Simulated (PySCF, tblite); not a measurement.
# C2H11BGeO2Si: geometry, infrared bands and NMR shifts

Aim: predict the infrared bands and NMR shifts of C2H11BGeO2Si (`CO[B](OC)[GeH2][SiH3]`).

Programs: tblite 0.8.0 and PySCF 2.14.0, with density-fitted response routines of our own. Each step states its level of theory. These are calculated values for one molecule in the gas phase, unless marked as measured. Atoms are numbered from 0 throughout.

### Step 1. The starting structure

18 atoms, charge 0, multiplicity 1; geometry from: force field or distance geometry start.

Bonds of the start (Å): C0–O1 1.38, O1–B2 1.47, B2–O3 1.44, O3–C4 1.38, B2–Ge5 2.00, Ge5–Si6 2.32, C0–H7 1.12, C0–H8 1.12, C0–H9 1.11, C4–H10 1.11, C4–H11 1.12, C4–H12 1.09, Ge5–H13 1.54, Ge5–H14 1.56, Si6–H15 1.48, Si6–H16 1.48, Si6–H17 1.47.

### Step 2. Optimising the geometry with GFN2-xTB

What the job is given:

```
{"job": {"kind": "relax", "xc": "GFN2-xTB", "basis": "xTB"}, "charge": 0, "multiplicity": 1}
C     -0.763200     2.240900    -0.145100
O     -0.573800     1.315100     0.860200
B     -0.597400    -0.058800     0.332700
O     -1.686800    -0.901000     0.757900
C     -2.200500    -1.732400    -0.215500
Ge     0.778400    -0.541200    -1.032200
Si     2.942400    -0.166700    -0.288200
H     -0.274900     3.182900     0.200400
H     -0.229400     1.880700    -1.056700
H     -1.839300     2.435800    -0.349400
H     -2.618700    -2.622000     0.307000
H     -3.047900    -1.266000    -0.783300
H     -1.412400    -1.981600    -0.930400
H      0.675100    -1.986100    -1.549600
H      0.589600     0.415000    -2.253300
H      3.382300    -1.179200     0.696200
H      2.998800     1.177700     0.333000
H      3.868900    -0.206800    -1.424900
```

Started as:

```
$ OMP_NUM_THREADS=1 python probes_run.py task.json out
```

One launch serves the whole session: the jobs run in the order shown.

What it wrote:

```text
step      E/eV     max force
  0    -624.04752    3.077
  1    -624.35793    1.045
  2    -624.43911    0.829
  3    -624.48653    0.733
  4    -624.55253    0.460
  5    -624.57270    0.338
  6    -624.59481    0.347
  7    -624.61367    0.423
  8    -624.63543    0.415
  9    -624.65320    0.431
 10    -624.67127    0.403
 11    -624.69226    0.559
 12    -624.72171    0.682
 13    -624.75693    0.559
 14    -624.78375    0.345
 15    -624.80146    0.359
 16    -624.82079    0.400
 17    -624.83988    0.482
 18    -624.85857    0.391
 19    -624.87450    0.284
 20    -624.88797    0.254
 21    -624.90022    0.259
 22    -624.91237    0.262
 23    -624.92340    0.239
 24    -624.93168    0.252
 25    -624.93350    0.362
 26    -624.94298    0.205
 27    -624.94898    0.169
 28    -624.96021    0.205
 29    -624.96888    0.228
 30    -624.97891    0.359
 31    -624.98761    0.338
 32    -625.00787    0.474
 33    -625.02551    0.573
 34    -625.04010    0.555
 35    -625.05556    0.635
 36    -625.07619    0.320
 37    -625.09361    0.299
 38    -625.11014    0.385
 39    -625.13060    0.440
 40    -625.14667    0.311
 41    -625.15490    0.357
 42    -625.15870    0.275
 43    -625.16380    0.144
 44    -625.16787    0.131
 45    -625.17102    0.127
 46    -625.17333    0.129
 47    -625.17530    0.101
 48    -625.17681    0.083
 49    -625.17781    0.072
 50    -625.17860    0.079
 51    -625.17959    0.082
 52    -625.18095    0.099
 53    -625.18251    0.116
 54    -625.18397    0.093
 55    -625.18533    0.075
 56    -625.18673    0.075
 57    -625.18798    0.068
 58    -625.18880    0.064
 59    -625.18929    0.052
 60    -625.18965    0.046
 61    -625.19001    0.045
 62    -625.19040    0.056
 63    -625.19076    0.058
 64    -625.19111    0.048
 65    -625.19151    0.048
 66    -625.19200    0.042
 67    -625.19252    0.058
 68    -625.19304    0.063
 69    -625.19355    0.056
 70    -625.19401    0.044
 71    -625.19439    0.041
 72    -625.19468    0.043
 73    -625.19498    0.044
 74    -625.19537    0.046
 75    -625.19586    0.058
 76    -625.19632    0.051
 77    -625.19665    0.038
 78    -625.19690    0.034
 79    -625.19712    0.033
 80    -625.19731    0.028
 81    -625.19745    0.024
 82    -625.19757    0.027
 83    -625.19769    0.028
 84    -625.19782    0.024
 85    -625.19792    0.019
 86    -625.19799    0.020
 87    -625.19806    0.021
 88    -625.19816    0.032
 89    -625.19831    0.037
 90    -625.19848    0.031
 91    -625.19863    0.028
 92    -625.19877    0.028
 93    -625.19893    0.035
 94    -625.19916    0.043
 95    -625.19943    0.039
 96    -625.19964    0.031
 97    -625.19977    0.024
 98    -625.19984    0.022
 99    -625.19992    0.021
100    -625.20000    0.016
101    -625.20006    0.017
102    -625.20012    0.018
103    -625.20019    0.020
104    -625.20031    0.030
105    -625.20048    0.037
106    -625.20068    0.036
107    -625.20089    0.034
108    -625.20110    0.033
109    -625.20135    0.047
110    -625.20165    0.060
111    -625.20192    0.050
112    -625.20208    0.030
113    -625.20217    0.021
114    -625.20225    0.022
115    -625.20235    0.032
116    -625.20248    0.040
117    -625.20263    0.038
118    -625.20278    0.026
119    -625.20291    0.026
120    -625.20304    0.037
121    -625.20320    0.044
122    -625.20337    0.040
123    -625.20355    0.039
124    -625.20372    0.035
125    -625.20392    0.044
126    -625.20418    0.052
127    -625.20446    0.056
128    -625.20474    0.050
129    -625.20495    0.032
130    -625.20515    0.033
131    -625.20525    0.032
132    -625.20543    0.034
133    -625.20558    0.032
134    -625.20577    0.032
135    -625.20596    0.042
136    -625.20615    0.039
137    -625.20628    0.020
138    -625.20637    0.021
139    -625.20645    0.023
140    -625.20654    0.019
141    -625.20662    0.020
142    -625.20666    0.015
143    -625.20669    0.018
144    -625.20672    0.016
145    -625.20678    0.012
146    -625.20681    0.012
147    -625.20685    0.011
148    -625.20687    0.011
149    -625.20690    0.009
```

The steps of the relaxation: (not every step is listed)

| step | energy from step 0 (eV) | largest force (eV/Å) |
| --- | --- | --- |
| 0 | 0.0000 | 3.0768 |
| 1 | -0.3104 | 1.0450 |
| 2 | -0.3916 | 0.8287 |
| 3 | -0.4390 | 0.7333 |
| 4 | -0.5050 | 0.4600 |
| 5 | -0.5252 | 0.3376 |
| 6 | -0.5473 | 0.3473 |
| 7 | -0.5661 | 0.4228 |
| 8 | -0.5879 | 0.4150 |
| 21 | -0.8527 | 0.2594 |
| 34 | -0.9926 | 0.5554 |
| 47 | -1.1278 | 0.1015 |
| 60 | -1.1421 | 0.0458 |
| 73 | -1.1475 | 0.0436 |
| 86 | -1.1505 | 0.0202 |
| 99 | -1.1524 | 0.0214 |
| 112 | -1.1546 | 0.0303 |
| 125 | -1.1564 | 0.0437 |
| 138 | -1.1589 | 0.0205 |
| 144 | -1.1592 | 0.0157 |
| 145 | -1.1593 | 0.0124 |
| 146 | -1.1593 | 0.0115 |
| 147 | -1.1593 | 0.0114 |
| 148 | -1.1594 | 0.0108 |
| 149 | -1.1594 | 0.0090 |

Close pairs (by a distance rule), those that changed most:

| bond | before (Å) | after (Å) | change (Å) |
| --- | --- | --- | --- |
| O1–B2 | 1.472 | 1.350 | -0.122 |
| B2–O3 | 1.441 | 1.344 | -0.097 |
| B2–Ge5 | 1.997 | 2.070 | +0.073 |
| Ge5–H14 | 1.562 | 1.519 | -0.044 |
| C4–H11 | 1.122 | 1.093 | -0.029 |
| C0–H7 | 1.116 | 1.094 | -0.022 |
| C0–H9 | 1.113 | 1.091 | -0.021 |
| Ge5–Si6 | 2.319 | 2.340 | +0.021 |

The next job starts from the end point, and lists it.

### Step 3. Infrared spectrum with GFN2-xTB

What the job is given:

```
{"job": {"kind": "ir", "xc": "GFN2-xTB", "basis": "xTB"}, "charge": 0, "multiplicity": 1}
C     -0.571043     2.537258    -0.082996
O     -1.384750     1.422769     0.151213
B     -1.095679     0.158236    -0.221526
O     -2.011395    -0.723799     0.215315
C     -2.001141    -2.108406     0.013723
Ge     0.617513    -0.307360    -1.286542
Si     2.718122    -0.267176    -0.256828
H      0.047333     2.735759     0.797779
H      0.084129     2.393953    -0.949218
H     -1.218400     3.397668    -0.261381
H     -2.024171    -2.602553     0.988251
H     -2.894627    -2.391558    -0.548487
H     -1.113777    -2.437828    -0.535902
H      0.520382    -1.627604    -2.031310
H      0.734509     0.580884    -2.512925
H      2.791866    -1.247743     0.830508
H      2.982620     1.049992     0.333758
H      3.809750    -0.556172    -1.184608
```

What it wrote:

```text
mode    cm-1     km/mol
  1     -12.9      0.34
  2      23.7      0.53
  3      37.3      0.01
  4      38.6      0.05
  5      67.0      1.55
  6     116.0      7.60
  7     159.2      0.23
  8     177.3      0.03
  9     182.0      0.05
 10     289.3     24.91
 11     324.3      7.81
 12     379.9      6.34
 13     403.7     20.45
 14     415.5     32.07
 15     459.1     15.18
 16     469.9     12.71
 17     472.1     14.60
 18     647.9    527.98
 19     658.4     53.18
 20     793.3    281.35
 21     797.8    292.75
 22     802.4    126.47
 23     934.4    385.08
 24     996.7    145.76
 25    1005.1      0.23
 26    1128.0      6.40
 27    1135.0     12.83
 28    1136.2      2.86
 29    1141.8      3.00
 30    1240.7    148.00
 31    1280.1    545.19
 32    1413.6      4.63
 33    1415.3     35.33
 34    1459.6      0.92
 35    1461.4      5.17
 36    1476.5      4.43
 37    1477.8      9.64
 38    1848.9    418.79
 39    1905.5    629.33
 40    2213.0    309.96
 41    2227.2    316.37
 42    2266.6    296.22
 43    2914.8     41.77
 44    2930.0     39.45
 45    2937.7     32.37
 46    2953.6     24.09
 47    2966.5     34.11
 48    2982.0     25.11
```

The strongest bands and the atoms that carry them (share of the mass-weighted mode):

| cm⁻¹ | km/mol | atoms |
| --- | --- | --- |
| 648 | 528.0 | H14 55 %, H13 24 % |
| 934 | 385.1 | H14 44 %, H13 43 % |
| 1280 | 545.2 | B2 45 %, O3 31 % |
| 1849 | 418.8 | H13 53 %, H14 46 % |
| 1906 | 629.3 | H14 53 %, H13 46 % |
| 2213 | 310.0 | H16 97 % |
| 2227 | 316.4 | H15 97 % |
| 2267 | 296.2 | H17 97 % |

### Step 4. Nuclear shieldings: PBE0/pcSseg-1

Same as in step 3 but for these lines:

```diff
@@ -1,2 +1,2 @@
-{"job": {"kind": "ir", "xc": "GFN2-xTB", "basis": "xTB"}, "charge": 0, "multiplicity": 1}
+{"job": {"kind": "nmr", "xc": "PBE0", "basis": "pcSseg-1"}, "charge": 0, "multiplicity": 1}
 C     -0.571043     2.537258    -0.082996
```

Method: GIAO PBE0/pcSseg-1 NMR shielding, non-relativistic, gas phase.

What it wrote:

```text
coarse grid: 66920 points
cycle   1  E = -2623.6096780086  dE = -7.167e-03  |g| = 1.126e+00  |ddm| = 3.733e+00
cycle   2  E = -2623.4089184348  dE =  2.008e-01  |g| = 1.497e+00  |ddm| = 1.726e+00
cycle   3  E = -2623.7445127992  dE = -3.356e-01  |g| = 2.114e-01  |ddm| = 1.292e+00
cycle   4  E = -2623.7518421165  dE = -7.329e-03  |g| = 6.236e-02  |ddm| = 1.576e-01
cycle   5  E = -2623.7521904906  dE = -3.484e-04  |g| = 9.743e-03  |ddm| = 4.182e-02
cycle   6  E = -2623.7522054827  dE = -1.499e-05  |g| = 1.953e-03  |ddm| = 1.266e-02
cycle   7  E = -2623.7522062296  dE = -7.469e-07  |g| = 1.100e-03  |ddm| = 2.992e-03
final grid: 140096 points
cycle   8  E = -2623.7521843954  dE =  3.495e-07  |g| = 1.870e-03  |ddm| = 2.296e-03
cycle   9  E = -2623.7521831446  dE =  1.251e-06  |g| = 3.268e-03  |ddm| = 3.254e-03
cycle  10  E = -2623.7521850112  dE = -1.867e-06  |g| = 8.392e-05  |ddm| = 2.057e-03
cycle  11  E = -2623.7521850132  dE = -1.952e-09  |g| = 6.845e-06  |ddm| = 9.626e-05
cycle  12  E = -2623.7521850132  dE = -1.000e-11  |g| = 2.283e-06  |ddm| = 7.304e-06
converged SCF energy = -2623.7521850132

GIAO shielding tensors (ppm)
atom      isotropic    diamagn.    paramagn.     s11        s22        s33       span
  0 C      130.602     246.060    -115.458    104.327    107.187    180.291     75.963
  1 O      186.107     394.209    -208.102    -34.779    278.696    314.405    349.184
  2 B       68.822     195.491    -126.669     63.754     69.238     73.474      9.720
  3 O      185.960     394.471    -208.510    -34.716    273.540    319.057    353.773
  4 C      129.727     245.018    -115.291    103.454    104.743    180.985     77.530
  5 Ge    1798.743    2763.100    -964.357   1768.141   1807.602   1820.486     52.346
  6 Si     460.959     880.825    -419.866    445.604    460.584    476.688     31.083
  7 H       27.868      30.420      -2.552     24.451     25.431     33.723      9.272
  8 H       27.704      31.363      -3.659     22.808     28.666     31.639      8.831
  9 H       27.736      27.820      -0.084     23.414     25.703     34.092     10.678
 10 H       27.744      28.918      -1.175     23.978     25.233     34.020     10.042
 11 H       27.753      27.558       0.196     23.804     25.250     34.205     10.402
 12 H       27.468      31.130      -3.662     22.118     28.840     31.447      9.329
 13 H       28.665      31.863      -3.198     21.799     23.673     40.522     18.723
 14 H       28.693      31.830      -3.137     22.226     23.246     40.606     18.381
 15 H       28.148      29.191      -1.043     24.113     25.998     34.334     10.221
 16 H       28.109      29.251      -1.142     23.901     26.501     33.926     10.025
 17 H       28.091      28.722      -0.632     24.125     25.428     34.719     10.594
```

Wall time 32 s (1 thread of Arm Neoverse V2, shared host); peak memory 0.86 GiB.

Shifts follow as δ = σ(reference) − σ, with reference shieldings (ppm) from runs at the same level and on the same kind of geometry: ¹H TMS 31.72, ¹³C TMS 186.9, ²⁹Si TMS 349.2, ¹⁷O H2O 336.1, ¹¹B BF3·OEt2 100.1, ⁷³Ge GeMe4 1331. The references are single molecules in the gas phase, so shifts against H2O, NH3, PH3, H3PO4 or CFCl3 are not on the usual liquid scales and can be off by tens of ppm. Atoms listed in one row are averaged.

| atoms | environment | σ (ppm) | δ (ppm) |
| --- | --- | --- | --- |
| C0, C4 | methyl carbon bonded to O | 130.2 | 56.8 |
| H7, H8, H9, H10, H11, H12 | hydrogen on a methyl carbon bonded to O | 27.71 | 4.00 |
| H15, H16, H17 | hydrogen on a silicon bonded to Ge | 28.12 | 3.60 |
| H13, H14 | hydrogen on a germanium bonded to B, Si | 28.68 | 3.04 |
| O1, O3 | oxygen bonded to C, B | 186.0 | 150.0 |
| B2 | boron bonded to Ge, 2 O | 68.8 | 31.2 |
| Ge5 | germanium bonded to B, Si, 2 H | 1799 | -468 |
| Si6 | silicon bonded to Ge, 3 H | 461.0 | -111.8 |

The run also stored atomic charges by several schemes (e):

| atoms | Mulliken | IAO | Hirshfeld | ESP fit |
| --- | --- | --- | --- | --- |
| C0, C4 | -0.03 | -0.19 | -0.03 | -0.05 |
| O1, O3 | -0.46 | -0.37 | -0.17 | -0.44 |
| B2 | 0.61 | 0.30 | 0.17 | 0.64 |
| Ge5 | -0.60 | 0.08 | 0.14 | -0.04 |
| Si6 | 0.41 | 0.32 | 0.21 | 0.28 |

Mayer bond orders: C0–O1 0.90, O1–B2 1.18, B2–O3 1.20, O3–C4 0.90, B2–Ge5 0.83, Ge5–Si6 0.90.

### Step 5. What came out

| quantity | value |
| --- | --- |
| strongest single infrared mode (GFN2-xTB) | 1906 cm⁻¹, 629 km/mol |
| zero-point energy (GFN2-xTB) | 78.0 kcal/mol |
| ¹³C shifts against TMS (PBE0/pcSseg-1, means over atoms taken as alike) | 56.8 ppm |
| ¹H shifts against TMS (PBE0/pcSseg-1, means over atoms taken as alike) | 4.00, 3.60, 3.04 ppm |
| ¹⁷O shifts against H2O (PBE0/pcSseg-1, means over atoms taken as alike) | 150.0 ppm |
| ¹¹B shifts against BF3·OEt2 (PBE0/pcSseg-1) | 31.2 ppm |
| ⁷³Ge shifts against GeMe4 (PBE0/pcSseg-1) | -468 ppm |
| ²⁹Si shifts against TMS (PBE0/pcSseg-1) | -111.8 ppm |

**Reading.** Relaxing lowered the energy by 1.159 eV in 149 steps; the close pair that moved most is O1–B2, from 1.472 to 1.350 Å. The lowest mode is slightly imaginary (13i cm⁻¹), a soft motion within the noise of the Hessian, so the minimum is not strictly shown. The strongest single mode, at 1906 cm⁻¹, moves mainly H14 and H13. Unscaled tight-binding wavenumbers are off by several per cent, some by more. Its intensities can rank the bands wrongly. H7, H8, H9, H10, H11, H12 (mean) (hydrogen on a methyl carbon bonded to O) lies farthest downfield among hydrogen, at 4.00 ppm; its carbon carries O, an electronegative neighbour. At PBE0/pcSseg-1: The largest span, 351 ppm, is at O1, O3, where the paramagnetic term is -208 ppm. Spin-orbit coupling is left out, which matters for shieldings and couplings at and beside the heavy atoms.
